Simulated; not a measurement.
Consider vertical energies of changing the electron count of CH7BFGeN, SMILES B[N]([GeH3])CF (unnamed code's Python interface).

The script, `ch7bfgen_ip.py`:
```python
'''Vertical ionisation energy and electron affinity of CH7BFGeN.'''

import dft

BASIS_SET = 'def2-SVPD'
FUNCTIONAL = 'CAM-B3LYP'


def energy(molecule, charge=0, unpaired=0):
    calc = molecule.calculation().basis(gaussian=BASIS_SET).functional(FUNCTIONAL)
    if charge:
        calc = calc.charge(charge)
    if unpaired:
        calc = calc.spin('collinear', total=unpaired)
    return calc.run(threads=1, pin='off').report['free_energy_ev']


def main() -> None:
    geometry_ang = [
        ('B', (-0.1685, 1.5433, 0.0019)),
        ('N', (-0.6166, 0.1225, 0.1982)),
        ('Ge', (0.7355, -0.6837, 1.1556)),
        ('C', (-0.6738, -0.5441, -1.097)),
        ('F', (-1.8097, -0.0299, -1.8209)),
        ('H', (-0.9136, 2.4643, 0.4002)),
        ('H', (0.8, 1.871, -0.5896)),
        ('H', (0.4574, -2.1575, 1.4124)),
        ('H', (0.9419, 0.0508, 2.5745)),
        ('H', (2.0954, -0.5955, 0.3921)),
        ('H', (0.1712, -0.4715, -1.682)),
        ('H', (-0.9422, -1.6249, -0.9115)),
    ]
    ch7bfgen = dft.Crystal.molecule()
    for symbol, xyz in geometry_ang:
        ch7bfgen = ch7bfgen.atom(symbol, xyz)

    # delta-SCF style differences, no relaxation
    parent = energy(ch7bfgen, 0, 0)
    cation = energy(ch7bfgen, 1, 1)
    print(f'E(N)   = {parent:.5f} eV')
    print(f'E(N-1) = {cation:.5f} eV  (1 unpaired)')
    print(f'vertical ionisation energy {cation - parent:.3f} eV')
    anion = energy(ch7bfgen, -1, 1)
    print(f'E(N+1) = {anion:.5f} eV  (1 unpaired)')
    print(f'vertical electron affinity {parent - anion:.3f} eV' + ('' if anion < parent else ' (unbound in this basis)'))
    print(f'fundamental gap IP - EA = {cation + anion - 2 * parent:.3f} eV')


if __name__ == '__main__':
    main()
```

What does it cost to change the electron count at this fixed geometry?

At this unrelaxed geometry removing an electron costs 9.67 eV and adding one releases 0.10 eV.

The run itself:

```console
$ python ch7bfgen_ip.py
E(N)   = -62540.90434 eV
E(N-1) = -62531.23214 eV  (1 unpaired)
vertical ionisation energy 9.672 eV
E(N+1) = -62541.00392 eV  (1 unpaired)
vertical electron affinity 0.100 eV
fundamental gap IP - EA = 9.573 eV
```

What to keep in mind:
- Total energies depend on the basis set; only differences at equal settings carry meaning.
- The geometry is a force-field or estimated start, not a minimum of this method, and the basis set is short of its limit. All parts are taken at fixed geometry, without zero-point energy. At an unrelaxed start these energies can be a whole eV from those at the minimum, and a small affinity can change sign.
- Run time: 70 s on 1 thread of Arm Neoverse V2, on a shared host, peak memory 0.91 GiB.
